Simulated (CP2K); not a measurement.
# WNF3 (SMILES [N]#[W]([F])([F])[F]): GFN1-xTB

What is the energy difference between two shapes of WNF3 at GFN1-xTB? 

Program for the calculation: CP2K 2026.2.

2 further runs of the same task are left out: 1 that didn't finish, 1 set aside as unsound or not needed.

## 1. The structure to begin with

WNF3: 5 atoms, total charge 0, spin state singlet. As SMILES, `[N]#[W]([F])([F])[F]`. Geometry: a GFN2-xTB relaxation, a rough one for these elements and not checked as a minimum.

Bond lengths: W1–N2 1.778 Å, W1–F3 1.869 Å, W1–F4 1.868 Å, W1–F5 1.869 Å. Angles: N2–W1–F3 114.3°, N2–W1–F4 103.6°, N2–W1–F5 114.3°, F3–W1–F4 84.1°, F3–W1–F5 131.4°, F4–W1–F5 84.0°.

## 2. Energy and forces at GFN1-xTB

Input file molecule.xyz:

```xyz
5

W      0.176920    -0.304690     0.116800
N     -0.011440     0.019940     1.855180
F      1.725110     0.419320    -0.638830
F     -0.667190     1.151090    -0.695190
F     -1.223390    -1.285660    -0.637970
```

Input file run.inp:

```
&GLOBAL
  PROJECT_NAME run
  RUN_TYPE ENERGY_FORCE
  PRINT_LEVEL MEDIUM
&END GLOBAL
&FORCE_EVAL
  METHOD QUICKSTEP
  &DFT
    ! Quickstep
    &QS
      METHOD XTB
      EPS_DEFAULT 1.0E-10
      &XTB
        GFN_TYPE 1
        CHECK_ATOMIC_CHARGES F
      &END XTB
    &END QS
    &POISSON
      PERIODIC NONE
      POISSON_SOLVER ANALYTIC
    &END POISSON
    ! SCF settings
    &SCF
      SCF_GUESS ATOMIC
      EPS_SCF 1.0E-06
      MAX_SCF 50
      &OT
        MINIMIZER DIIS
        PRECONDITIONER FULL_SINGLE_INVERSE
      &END OT
      &OUTER_SCF
        EPS_SCF 1.0E-06
        MAX_SCF 10
      &END OUTER_SCF
    &END SCF
    &PRINT
      &MOMENTS
        PERIODIC F
        REFERENCE COM
        MAX_MOMENT 1
      &END MOMENTS
      &MO_CUBES
        NLUMO 5
        NHOMO -1
        WRITE_CUBE F
      &END MO_CUBES
      &HIRSHFELD OFF
      &END HIRSHFELD
    &END PRINT
  &END DFT
  &SUBSYS
    ! vacuum box
    &CELL
      ABC 12.9 12.4 12.6
      PERIODIC NONE
    &END CELL
    &TOPOLOGY
      COORD_FILE_NAME molecule.xyz
      COORD_FILE_FORMAT XYZ
      &CENTER_COORDINATES
      &END CENTER_COORDINATES
    &END TOPOLOGY
  &END SUBSYS
  ! extra output
  &PRINT
    &FORCES ON
    &END FORCES
  &END PRINT
&END FORCE_EVAL
```

Launch:

```sh
$ OMP_NUM_THREADS=1 cp2k.psmp run.inp > run.out
```

What it wrote:

```text
CP2K| version string:                                       CP2K version 2026.2
[...]
 GLOBAL| Method name                                                        CP2K
[...]
 GLOBAL| Run type                                                   ENERGY_FORCE
[...]
                             - Atoms:                                          5
[...]
                             - Spherical basis functions:                     25
[...]
 Number of electrons:                                                         32
[...]
     1 OT DIIS     0.80E-01    0.0     0.15317585       -20.5702041122 -2.06E+01
[...]
    14 OT DIIS     0.80E-01    0.0     0.00000072       -21.0152873468 -6.52E-11
  *** SCF run converged in    14 steps ***
[...]
 TB_DIPOLE| Moment [Debye]          1.91350893      -3.29642367      -0.43130746
 TB_DIPOLE| Derivative [a.u.]       0.00000000       0.00000000       0.00000000
[...]
 ENERGY| Total FORCE_EVAL ( QS ) energy [hartree]            -21.015287346811899
 FORCES| Atomic forces [hartree/bohr]
 FORCES|   Atom     x               y               z               |f|
 FORCES|      1 -2.58322119E-02  4.42573037E-02 -1.78769515E-02   5.42733590E-02
 FORCES|      2  6.61356051E-03 -1.13328647E-02 -4.07039588E-02   4.27666373E-02
 FORCES|      3 -1.11903163E-02 -1.91953818E-02  2.08685106E-02   3.04824637E-02
 FORCES|      4  8.10652790E-03 -1.37956890E-02  1.68480431E-02   2.32356060E-02
 FORCES|      5  2.23024397E-02  6.66317879E-05  2.08643566E-02   3.05405408E-02
 FORCES| Sum     6.59194921E-17  7.51623156E-17  9.02056208E-17
 FORCES| Total atomic force                                       1.34654399E-16
[...]
```

It took 0.64 s on 1 thread of Arm Neoverse N1, shared host; peak memory 0.15 GiB.

## 3. The distorted shape at the same level

Input file molecule.xyz:

```xyz
5

W      0.096053    -0.244282     0.137120
N     -0.023140     0.025338     1.952031
F      1.762424     0.468275    -0.664949
F     -0.754090     1.154092    -0.657579
F     -1.232077    -1.356546    -0.614306
```

Input file run.inp:

```
&GLOBAL
   PROJECT run
   RUN_TYPE ENERGY_FORCE
   PRINT_LEVEL MEDIUM
&END GLOBAL

&FORCE_EVAL
   METHOD Quickstep
   &DFT
      &QS
         METHOD XTB
         EPS_DEFAULT 1.0E-10
         &XTB
            GFN_TYPE 1
            CHECK_ATOMIC_CHARGES F
         &END XTB
      &END QS
      &POISSON
         PERIODIC NONE
         POISSON_SOLVER ANALYTIC
      &END POISSON
      ! SCF settings
      &SCF
         SCF_GUESS ATOMIC
         EPS_SCF 1.0E-06
         MAX_SCF 50
         &OT
            MINIMIZER DIIS
            PRECONDITIONER FULL_SINGLE_INVERSE
         &END OT
         &OUTER_SCF
            EPS_SCF 1.0E-06
            MAX_SCF 10
         &END OUTER_SCF
      &END SCF
      &PRINT
         &MOMENTS
            PERIODIC F
            REFERENCE COM
            MAX_MOMENT 1
         &END MOMENTS
         &MO_CUBES
            NLUMO 5
            NHOMO -1
            WRITE_CUBE F
         &END MO_CUBES
         &HIRSHFELD OFF
         &END HIRSHFELD
      &END PRINT
   &END DFT
   &SUBSYS
      &CELL
         ABC 13 12.5 12.6
         PERIODIC NONE
      &END CELL
      &TOPOLOGY
         COORD_FILE_NAME molecule.xyz
         COORD_FILE_FORMAT XYZ
         &CENTER_COORDINATES
         &END CENTER_COORDINATES
      &END TOPOLOGY
   &END SUBSYS
   &PRINT
      &FORCES ON
      &END FORCES
   &END PRINT
&END FORCE_EVAL
```

Launch:

```sh
$ OMP_NUM_THREADS=1 cp2k.psmp run.inp > run.out
```

What it wrote:

```text
CP2K| version string:                                       CP2K version 2026.2
[...]
 GLOBAL| Method name                                                        CP2K
[...]
 GLOBAL| Run type                                                   ENERGY_FORCE
[...]
                             - Atoms:                                          5
[...]
                             - Spherical basis functions:                     25
[...]
 Number of electrons:                                                         32
[...]
     1 OT DIIS     0.80E-01    0.0     0.15996268       -20.5168103479 -2.05E+01
[...]
    16 OT DIIS     0.80E-01    0.0     0.00000071       -21.0052910529 -4.78E-11
  *** SCF run converged in    16 steps ***
[...]
 TB_DIPOLE| Moment [Debye]          1.11209720      -2.66439973      -0.42416051
 TB_DIPOLE| Derivative [a.u.]       0.00000000       0.00000000       0.00000000
[...]
 ENERGY| Total FORCE_EVAL ( QS ) energy [hartree]            -21.005291052890399
 FORCES| Atomic forces [hartree/bohr]
 FORCES|   Atom     x               y               z               |f|
 FORCES|      1 -3.55888117E-03  3.96711344E-02  3.37783397E-02   5.22249057E-02
 FORCES|      2  5.81792769E-03 -1.68098919E-02 -9.55541598E-02   9.71957725E-02
 FORCES|      3 -2.98217899E-02 -2.38708729E-02  2.58972269E-02   4.61500172E-02
 FORCES|      4  3.51596077E-03 -5.01225219E-03  1.40648438E-02   1.53396376E-02
 FORCES|      5  2.40467826E-02  6.02188255E-03  2.18137494E-02   3.30204556E-02
 FORCES| Sum     1.94289029E-16  1.64798730E-16  8.32667268E-17
 FORCES| Total atomic force                                       2.68030215E-16
[...]
```

Run time: 0.64 s. Hardware: 1 thread of Arm Neoverse N1, shared host; peak memory 0.15 GiB.

## 4. Outcome

Level: GFN1-xTB.

| quantity | value |
| --- | --- |
| first shape: total energy | -21.01529 Eh |
| first shape: dipole moment (from atomic charges alone) | 3.84 D |
| first shape: HOMO energy | -11.32 eV |
| first shape: dispersion energy | -3.14 kJ/mol |
| first shape: largest force on an atom | 2.791 eV/Å |
| distorted shape: total energy | -21.00529 Eh |
| distorted shape: dipole moment (from atomic charges alone) | 2.92 D |
| distorted shape: HOMO energy | -11.39 eV |
| distorted shape: dispersion energy | -3.11 kJ/mol |
| distorted shape: largest force on an atom | 4.998 eV/Å |
| energy change with the atoms displaced | 0.272 eV |

**Reading.** With the atoms displaced the energy rises by 0.27 eV (6.3 kcal/mol). The first shape isn't relaxed at this level, so the change isn't measured from a minimum. The largest force (first shape) is 2.79 eV/Å: the shape isn't a stationary point for this species at this level. The dipole (first shape) comes from point charges on the atoms alone, without atomic dipoles, so it is partial. The dipole (distorted shape) comes from point charges on the atoms alone, without atomic dipoles, so it is partial.
